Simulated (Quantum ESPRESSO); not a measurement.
A run of Quantum ESPRESSO 7.5 is set up as follows.

Contents of pw.in:

```
&CONTROL
  calculation = 'scf'
  prefix = 'pwscf'
  outdir = './tmp'
  pseudo_dir = './pseudo'
  tprnfor = .true.
  tstress = .true.
  disk_io = 'low'
/
&SYSTEM
  ibrav = 0
  nat = 3
  ntyp = 3
  ecutwfc = 36
  ecutrho = 216
  nbnd = 12
  occupations = 'smearing'
  smearing = 'mv'
  degauss = 0.00367493
/
&ELECTRONS
  conv_thr = 6d-10
  electron_maxstep = 120
  mixing_beta = 0.5
/
ATOMIC_SPECIES
Li     6.9400 Li.GGA_PBE-JTH.UPF
Si    28.0850 Si.GGA_PBE-JTH.UPF
P     30.9738 P.GGA_PBE-JTH.UPF
CELL_PARAMETERS angstrom
   2.0288322600   -2.1599019800    0.0000000000
   2.0288322600    2.1599019800    0.0000000000
   0.0000000000    0.0000000000    5.4450453500
ATOMIC_POSITIONS crystal
Li     0.5000000000    0.5000000000    0.5000000000
Si     0.5000000000    0.5000000000    0.0000000000
P      0.0000000000    0.0000000000    0.0000000000
K_POINTS automatic
9 9 5 0 0 0
```

bands.in

```
&CONTROL
  calculation = 'bands'
  prefix = 'pwscf'
  outdir = './tmp'
  pseudo_dir = './pseudo'
  disk_io = 'low'
  verbosity = 'high'
/
&SYSTEM
  ibrav = 0
  nat = 3
  ntyp = 3
  ecutwfc = 36
  ecutrho = 216
  nbnd = 12
  occupations = 'smearing'
  smearing = 'mv'
  degauss = 0.00367493
/
&ELECTRONS
  conv_thr = 1d-08
  electron_maxstep = 120
  mixing_beta = 0.5
  diago_full_acc = .true.
/
ATOMIC_SPECIES
Li     6.9400 Li.GGA_PBE-JTH.UPF
Si    28.0850 Si.GGA_PBE-JTH.UPF
P     30.9738 P.GGA_PBE-JTH.UPF
CELL_PARAMETERS angstrom
   2.0288322600   -2.1599019800    0.0000000000
   2.0288322600    2.1599019800    0.0000000000
   0.0000000000    0.0000000000    5.4450453500
ATOMIC_POSITIONS crystal
Li     0.5000000000    0.5000000000    0.5000000000
Si     0.5000000000    0.5000000000    0.0000000000
P      0.0000000000    0.0000000000    0.0000000000
K_POINTS crystal
60
 0.0000000000  0.0000000000  0.0000000000 1
 0.0672255746  0.0672255746  0.0000000000 1
 0.1344511492  0.1344511492  0.0000000000 1
 0.2016767238  0.2016767238  0.0000000000 1
 0.2689022984  0.2689022984  0.0000000000 1
 0.3361278730  0.3361278730  0.0000000000 1
 0.4033534476  0.4033534476  0.0000000000 1
 0.4705790222  0.4705790222  0.0000000000 1
 0.3764632178  0.4764632178  0.0000000000 1
 0.2823474133  0.4823474133  0.0000000000 1
 0.1882316089  0.4882316089  0.0000000000 1
 0.0941158044  0.4941158044  0.0000000000 1
 0.0000000000  0.5000000000  0.0000000000 1
 0.0000000000  0.5000000000  0.1666666667 1
 0.0000000000  0.5000000000  0.3333333333 1
 0.0000000000  0.5000000000  0.5000000000 1
 0.0941158044  0.4941158044  0.5000000000 1
 0.1882316089  0.4882316089  0.5000000000 1
 0.2823474133  0.4823474133  0.5000000000 1
 0.3764632178  0.4764632178  0.5000000000 1
 0.4705790222  0.4705790222  0.5000000000 1
 0.4117566444  0.4117566444  0.5000000000 1
 0.3529342667  0.3529342667  0.5000000000 1
 0.2941118889  0.2941118889  0.5000000000 1
 0.2352895111  0.2352895111  0.5000000000 1
 0.1764671333  0.1764671333  0.5000000000 1
 0.1176447556  0.1176447556  0.5000000000 1
 0.0588223778  0.0588223778  0.5000000000 1
 0.0000000000  0.0000000000  0.5000000000 1
 0.0000000000  0.0000000000  0.3333333333 1
 0.0000000000  0.0000000000  0.1666666667 1
 0.0000000000  0.0000000000  0.0000000000 1
-0.0555555556  0.0555555556  0.0000000000 1
-0.1111111111  0.1111111111  0.0000000000 1
-0.1666666667  0.1666666667  0.0000000000 1
-0.2222222222  0.2222222222  0.0000000000 1
-0.2777777778  0.2777777778  0.0000000000 1
-0.3333333333  0.3333333333  0.0000000000 1
-0.3888888889  0.3888888889  0.0000000000 1
-0.4444444444  0.4444444444  0.0000000000 1
-0.5000000000  0.5000000000  0.0000000000 1
-0.4705790222  0.5294209778  0.0000000000 1
-0.4705790222  0.5294209778  0.1666666667 1
-0.4705790222  0.5294209778  0.3333333333 1
-0.4705790222  0.5294209778  0.5000000000 1
-0.5000000000  0.5000000000  0.5000000000 1
-0.5000000000  0.5000000000  0.3333333333 1
-0.5000000000  0.5000000000  0.1666666667 1
-0.5000000000  0.5000000000  0.0000000000 1
 0.0000000000  0.0000000000  0.5000000000 1
-0.0500000000  0.0500000000  0.5000000000 1
-0.1000000000  0.1000000000  0.5000000000 1
-0.1500000000  0.1500000000  0.5000000000 1
-0.2000000000  0.2000000000  0.5000000000 1
-0.2500000000  0.2500000000  0.5000000000 1
-0.3000000000  0.3000000000  0.5000000000 1
-0.3500000000  0.3500000000  0.5000000000 1
-0.4000000000  0.4000000000  0.5000000000 1
-0.4500000000  0.4500000000  0.5000000000 1
-0.5000000000  0.5000000000  0.5000000000 1
```

Potentials or basis: JTH 2.0 PBE.

Command:

```console
$ OMP_NUM_THREADS=1 pw.x -in pw.in > pw.out
$ OMP_NUM_THREADS=1 pw.x -in bands.in > bands.out
```

Predict the band gap on the k mesh.

none (metal or under the smearing width).

What does it give for the pressure?

32.9 GPa.

Levels at the corners of the path, in eV from the Fermi level:
| point | band 2 | band 3 | band 4 | band 5 | band 6 | band 7 | band 8 | band 9 | band 10 | band 11 |
| --- | --- | --- | --- | --- | --- | --- | --- | --- | --- | --- |
| Γ | -16.45 | -6.79 | -3.48 | -2.22 | -1.97 | 1.17 | 2.46 | 5.46 | 8.45 | 8.80 |
| X | -10.26 | -8.80 | -8.68 | -5.89 | -0.99 | 0.51 | 2.53 | 3.31 | 3.37 | 3.83 |
| S | -13.20 | -11.61 | -3.25 | -2.50 | -0.55 | 0.41 | 1.75 | 2.39 | 5.18 | 6.68 |
| R | -13.18 | -11.61 | -3.89 | -2.62 | -0.54 | 1.77 | 2.78 | 3.28 | 4.77 | 6.42 |
| A | -10.24 | -8.78 | -8.67 | -5.92 | -1.25 | 0.50 | 1.00 | 2.23 | 6.83 | 6.97 |
| Z | -16.44 | -7.14 | -3.47 | -2.20 | 0.65 | 1.19 | 1.31 | 2.92 | 6.62 | 7.60 |
| Γ | -16.45 | -6.79 | -3.48 | -2.22 | -1.97 | 1.17 | 2.46 | 5.46 | 8.45 | 8.80 |
| Y | -10.12 | -8.83 | -8.62 | -6.16 | -0.98 | 0.81 | 2.50 | 2.98 | 3.28 | 4.10 |
| X1 | -10.26 | -8.80 | -8.68 | -5.89 | -0.99 | 0.51 | 2.53 | 3.31 | 3.37 | 3.83 |
| A1 | -10.24 | -8.78 | -8.67 | -5.92 | -1.25 | 0.50 | 1.00 | 2.23 | 6.83 | 6.97 |
| T | -10.11 | -8.81 | -8.60 | -6.20 | -1.20 | 0.96 | 1.01 | 1.62 | 6.80 | 7.19 |
| Y | -10.12 | -8.83 | -8.62 | -6.16 | -0.98 | 0.81 | 2.50 | 2.98 | 3.28 | 4.10 |
| Z | -16.44 | -7.14 | -3.47 | -2.20 | 0.65 | 1.19 | 1.31 | 2.92 | 6.62 | 7.60 |
| T | -10.11 | -8.81 | -8.60 | -6.20 | -1.20 | 0.96 | 1.01 | 1.62 | 6.80 | 7.19 |

Caveat: the cutoff is low for these files, which shifts pressure and relaxed volume; the pressure on the cell as given is tens of GPa.

Time and hardware: the PBE band structure behind this (3 atoms in its input) needed 26 s of wall time on one thread of Intel Xeon Platinum 8375C (Ice Lake). The host was shared with other jobs, which can slow a run.
